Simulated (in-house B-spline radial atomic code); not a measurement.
# Tl: a fraction of an electron added to 6p, part 2 of 2

Aim: the energy of Tl as a fraction of an electron is added to 6p, to see how far it bends away from a straight line.

Calculated with an in-house B-spline radial atomic code; scalar-relativistic (X2C) revTPSS, spin-polarised. Aim: the energy of Tl as a fraction of an electron is added to 6p, to see how far it bends away from a straight line. Earlier steps stand in the parts before.

### Step 6. 0.4 electron added to 6p

Input settings:

```ini
Z = 81
electrons = 81.4
configuration = [Xe] 4f14 5d10 6s2 6p1.4
hamiltonian = x2c
method = revtpss,revtpss
spin_polarised = True
nucleus = fermi
rms_radius = 5.4759
mass_number = 205
atomic_mass = 204.974427318
speed_of_light = 137.035999084
```

Results of the run:

```text
{
  "status": "converged",
  "scf [iteration, energy, orbital gradient]": [
    [1, -20247.1636608, 0.133],
    [2, -20247.1675799, 0.00235],
    [3, -20247.1676518, 0.000757],
    [4, -20247.1676543, 0.000351],
    [5, -20247.1676546, 7.38e-05],
    [6, -20247.1676547, 7.45e-05],
    [7, -20247.1676549, 5.39e-06],
    [8, -20247.1676549, 1.52e-06],
    [9, -20247.1676549, 4.53e-07]
  ],
  "energy [hartree]": {"total": -20247.1676549, "kinetic": 23467.7985938, "nuclear": -51195.8177321, "coulomb": 7864.866863, "xc": -384.015379568},
  "orbitals [hartree, bohr; first row names the columns]": [
    ["name", "occ", "eps", "<r>"],
    ["1s up", 1.0, -3135.7867, 0.015455],
    ["1s down", 1.0, -3135.7865, 0.015455],
    ["2s up", 1.0, -558.06292, 0.067861],
    ["2s down", 1.0, -558.06294, 0.067861],
    ["2p up", 3.0, -482.23132, 0.061688],
    ["2p down", 3.0, -482.2312, 0.061688],
    ["3s up", 1.0, -133.2143, 0.17696],
    ["3s down", 1.0, -133.21418, 0.17696],
    ["3p up", 3.0, -111.25039, 0.17835],
    ["3p down", 3.0, -111.25025, 0.17835],
    ["3d up", 5.0, -87.434915, 0.16241],
    ["3d down", 5.0, -87.434829, 0.16241],
    ["4s up", 1.0, -29.69535, 0.39171],
    ["4s down", 1.0, -29.695232, 0.39171],
    ["4p up", 3.0, -22.448909, 0.41657],
    ["4p down", 3.0, -22.448764, 0.41657],
    ["4d up", 5.0, -13.66516, 0.44004],
    ["4d down", 5.0, -13.664954, 0.44003],
    ["5s up", 1.0, -4.7186309, 0.88013],
    ["5s down", 1.0, -4.7182639, 0.88023],
    ["5p up", 3.0, -2.7355499, 1.0072],
    ["5p down", 3.0, -2.7354556, 1.007],
    ["4f up", 7.0, -4.0899231, 0.46809],
    ["4f down", 7.0, -4.0896276, 0.46808],
    ["5d up", 5.0, -0.4832925, 1.3973],
    ["5d down", 5.0, -0.47934489, 1.3867],
    ["6s up", 1.0, -0.27645263, 2.539],
    ["6s down", 1.0, -0.24962606, 2.5098],
    ["6p up", 1.4, -0.025879202, 4.1112]
  ],
  "sum_r [bohr^k]": {"-1": 657.6751, "1": 50.34855, "2": 83.03918},
  "energy_minus_base [hartree]": -0.0234386489
}
```

Run time: 0.36 s. Hardware: 1 thread, shared host.

### Step 7. 0.5 electron added to 6p

Settings: those of step 6 with these lines changed.

```diff
@@ -1,4 +1,4 @@
 Z = 81
-electrons = 81.4
-configuration = [Xe] 4f14 5d10 6s2 6p1.4
+electrons = 81.5
+configuration = [Xe] 4f14 5d10 6s2 6p1.5
 hamiltonian = x2c
```

Results of the run:

```text
{
  "status": "converged",
  "scf [iteration, energy, orbital gradient]": [
    [1, -20247.1654882, 0.133],
    [2, -20247.1694143, 0.00235],
    [3, -20247.1694882, 0.000758],
    [4, -20247.1694906, 0.000351],
    [5, -20247.1694909, 7.08e-05],
    [6, -20247.1694909, 7.24e-05],
    [7, -20247.1694911, 5.44e-06],
    [8, -20247.1694911, 1.34e-06],
    [9, -20247.1694911, 4.5e-07]
  ],
  "energy [hartree]": {"total": -20247.1694911, "kinetic": 23467.7978793, "nuclear": -51197.3243503, "coulomb": 7866.38367396, "xc": -384.026694103},
  "orbitals [hartree, bohr; first row names the columns]": [
    ["name", "occ", "eps", "<r>"],
    ["1s up", 1.0, -3135.7681, 0.015455],
    ["1s down", 1.0, -3135.7678, 0.015455],
    ["2s up", 1.0, -558.04428, 0.067861],
    ["2s down", 1.0, -558.0443, 0.067861],
    ["2p up", 3.0, -482.21268, 0.061688],
    ["2p down", 3.0, -482.21255, 0.061688],
    ["3s up", 1.0, -133.19566, 0.17696],
    ["3s down", 1.0, -133.19553, 0.17696],
    ["3p up", 3.0, -111.23175, 0.17835],
    ["3p down", 3.0, -111.2316, 0.17835],
    ["3d up", 5.0, -87.416274, 0.16241],
    ["3d down", 5.0, -87.416186, 0.16241],
    ["4s up", 1.0, -29.676709, 0.39171],
    ["4s down", 1.0, -29.676589, 0.39171],
    ["4p up", 3.0, -22.430267, 0.41657],
    ["4p down", 3.0, -22.43012, 0.41657],
    ["4d up", 5.0, -13.646518, 0.44004],
    ["4d down", 5.0, -13.646309, 0.44003],
    ["5s up", 1.0, -4.6999864, 0.88013],
    ["5s down", 1.0, -4.6996138, 0.88023],
    ["5p up", 3.0, -2.7168863, 1.0071],
    ["5p down", 3.0, -2.7167938, 1.007],
    ["4f up", 7.0, -4.0712812, 0.46808],
    ["4f down", 7.0, -4.0709814, 0.46808],
    ["5d up", 5.0, -0.46462074, 1.3976],
    ["5d down", 5.0, -0.46061358, 1.3867],
    ["6s up", 1.0, -0.25860731, 2.5469],
    ["6s down", 1.0, -0.23115982, 2.516],
    ["6p up", 1.5, -0.011008579, 4.2413]
  ],
  "sum_r [bohr^k]": {"-1": 657.6937, "1": 50.9705, "2": 87.64719},
  "energy_minus_base [hartree]": -0.025274881
}
```

It took 0.88 s on 1 thread, shared host.

### Step 8. 0.6 electron added to 6p

Settings: those of step 7 with these lines changed.

```diff
@@ -1,4 +1,4 @@
 Z = 81
-electrons = 81.5
-configuration = [Xe] 4f14 5d10 6s2 6p1.5
+electrons = 81.6
+configuration = [Xe] 4f14 5d10 6s2 6p1.6
 hamiltonian = x2c
```

Results of the run:

```text
{
  "status": "converged",
  "warnings": ["6p up has a positive eigenvalue: unbound, held by the box"],
  "scf [iteration, energy, orbital gradient]": [
    [1, -20247.1658837, 0.133],
    [2, -20247.1698134, 0.00234],
    [3, -20247.1698911, 0.000759],
    [4, -20247.1698931, 0.00035],
    [5, -20247.1698935, 6.74e-05],
    [6, -20247.1698935, 6.6e-05],
    [7, -20247.1698937, 5.69e-06],
    [8, -20247.1698937, 1.08e-06],
    [9, -20247.1698937, 4.2e-07]
  ],
  "energy [hartree]": {"total": -20247.1698937, "kinetic": 23467.7961266, "nuclear": -51198.6939371, "coulomb": 7867.764541, "xc": -384.036624228},
  "orbitals [hartree, bohr; first row names the columns]": [
    ["name", "occ", "eps", "<r>"],
    ["1s up", 1.0, -3135.7511, 0.015455],
    ["1s down", 1.0, -3135.7509, 0.015455],
    ["2s up", 1.0, -558.02733, 0.067861],
    ["2s down", 1.0, -558.02735, 0.067861],
    ["2p up", 3.0, -482.19573, 0.061688],
    ["2p down", 3.0, -482.1956, 0.061688],
    ["3s up", 1.0, -133.17871, 0.17696],
    ["3s down", 1.0, -133.17859, 0.17696],
    ["3p up", 3.0, -111.2148, 0.17835],
    ["3p down", 3.0, -111.21465, 0.17835],
    ["3d up", 5.0, -87.399326, 0.16241],
    ["3d down", 5.0, -87.399238, 0.16241],
    ["4s up", 1.0, -29.65976, 0.39171],
    ["4s down", 1.0, -29.65964, 0.39171],
    ["4p up", 3.0, -22.413318, 0.41657],
    ["4p down", 3.0, -22.413169, 0.41657],
    ["4d up", 5.0, -13.629568, 0.44004],
    ["4d down", 5.0, -13.629358, 0.44003],
    ["5s up", 1.0, -4.6830332, 0.88013],
    ["5s down", 1.0, -4.6826575, 0.88022],
    ["5p up", 3.0, -2.6999201, 1.0071],
    ["5p down", 3.0, -2.6998294, 1.007],
    ["4f up", 7.0, -4.0543311, 0.46808],
    ["4f down", 7.0, -4.0540291, 0.46808],
    ["5d up", 5.0, -0.44763556, 1.3978],
    ["5d down", 5.0, -0.44359312, 1.3867],
    ["6s up", 1.0, -0.24217637, 2.5535],
    ["6s down", 1.0, -0.21430364, 2.5211],
    ["6p up", 1.6, 0.002743857, 4.4036]
  ],
  "sum_r [bohr^k]": {"-1": 657.7106, "1": 51.66673, "2": 93.54559},
  "energy_minus_base [hartree]": -0.0256775095
}
```

Run time: 0.38 s. Hardware: 1 thread, shared host.

### Step 9. 0.7 electron added to 6p

Settings: those of step 8 with these lines changed.

```diff
@@ -1,4 +1,4 @@
 Z = 81
-electrons = 81.6
-configuration = [Xe] 4f14 5d10 6s2 6p1.6
+electrons = 81.7
+configuration = [Xe] 4f14 5d10 6s2 6p1.7
 hamiltonian = x2c
```

Results of the run:

```text
{
  "status": "converged",
  "warnings": ["6p up has a positive eigenvalue: unbound, held by the box"],
  "scf [iteration, energy, orbital gradient]": [
    [1, -20247.1649803, 0.133],
    [2, -20247.1689057, 0.00234],
    [3, -20247.1689936, 0.000761],
    [4, -20247.1689954, 0.000348],
    [5, -20247.168996, 5.73e-05],
    [6, -20247.168996, 3.62e-05],
    [7, -20247.1689961, 7.36e-06],
    [8, -20247.1689961, 1.55e-06],
    [9, -20247.1689961, 5.38e-07]
  ],
  "energy [hartree]": {"total": -20247.1689961, "kinetic": 23467.7936682, "nuclear": -51199.8658416, "coulomb": 7868.94774964, "xc": -384.044572299},
  "orbitals [hartree, bohr; first row names the columns]": [
    ["name", "occ", "eps", "<r>"],
    ["1s up", 1.0, -3135.7366, 0.015455],
    ["1s down", 1.0, -3135.7364, 0.015455],
    ["2s up", 1.0, -558.01283, 0.067861],
    ["2s down", 1.0, -558.01285, 0.067861],
    ["2p up", 3.0, -482.18123, 0.061688],
    ["2p down", 3.0, -482.1811, 0.061688],
    ["3s up", 1.0, -133.16421, 0.17696],
    ["3s down", 1.0, -133.16408, 0.17696],
    ["3p up", 3.0, -111.2003, 0.17835],
    ["3p down", 3.0, -111.20015, 0.17835],
    ["3d up", 5.0, -87.384824, 0.16241],
    ["3d down", 5.0, -87.384735, 0.16241],
    ["4s up", 1.0, -29.645257, 0.39171],
    ["4s down", 1.0, -29.645137, 0.39171],
    ["4p up", 3.0, -22.398815, 0.41657],
    ["4p down", 3.0, -22.398666, 0.41657],
    ["4d up", 5.0, -13.615064, 0.44004],
    ["4d down", 5.0, -13.614854, 0.44003],
    ["5s up", 1.0, -4.6685255, 0.88013],
    ["5s down", 1.0, -4.6681492, 0.88022],
    ["5p up", 3.0, -2.685406, 1.0071],
    ["5p down", 3.0, -2.685317, 1.007],
    ["4f up", 7.0, -4.0398266, 0.46808],
    ["4f down", 7.0, -4.0395243, 0.46807],
    ["5d up", 5.0, -0.43309616, 1.3978],
    ["5d down", 5.0, -0.42904234, 1.3867],
    ["6s up", 1.0, -0.22790495, 2.558],
    ["6s down", 1.0, -0.19981557, 2.5246],
    ["6p up", 1.7, 0.014819091, 4.6437]
  ],
  "sum_r [bohr^k]": {"-1": 657.7251, "1": 52.52371, "2": 103.2231},
  "energy_minus_base [hartree]": -0.0247798652
}
```

It took 0.38 s on 1 thread, shared host.

### Step 10. Energy against the fraction

The summary covers parts 1 to 2.

| fraction | energy change (eV) | less the straight line (eV) | level 6p up (eV) | sum of <r²> (bohr²) |
| --- | --- | --- | --- | --- |
| 0 | 0.0000 | 0.0000 | -2.533 | 70.268 |
| 0.1 | -0.2290 | -0.1327 | -2.050 | 72.920 |
| 0.2 | -0.4105 | -0.2178 | -1.583 | 75.865 |
| 0.3 | -0.5461 | -0.2571 | -1.133 | 79.192 |
| 0.4 | -0.6378 | -0.2525 | -0.704 | 83.039 |
| 0.5 | -0.6878 | -0.2061 | -0.300 | 87.647 |
| 0.6 | -0.6987 | -0.1208 | 0.0747 | 93.546 |
| 0.7 | -0.6743 | 0.0000 | 0.403 | 103.22 |

From fraction 0 to 0.7 the energy changes by -0.674 eV. It sags under the straight line by up to 0.26 eV (at 0.3); exact theory is straight between whole electron numbers, so this convex bend is an error (delocalisation) that favours fractional charges. From fraction 0.6 on, a level is unbound or reaches the edge of the box, so those points hang on the box (radius 50.0 bohr). The path stops at 0.7, so the line is drawn to that point and not to a whole electron.

Members of this set that are not shown: 1 did not converge.
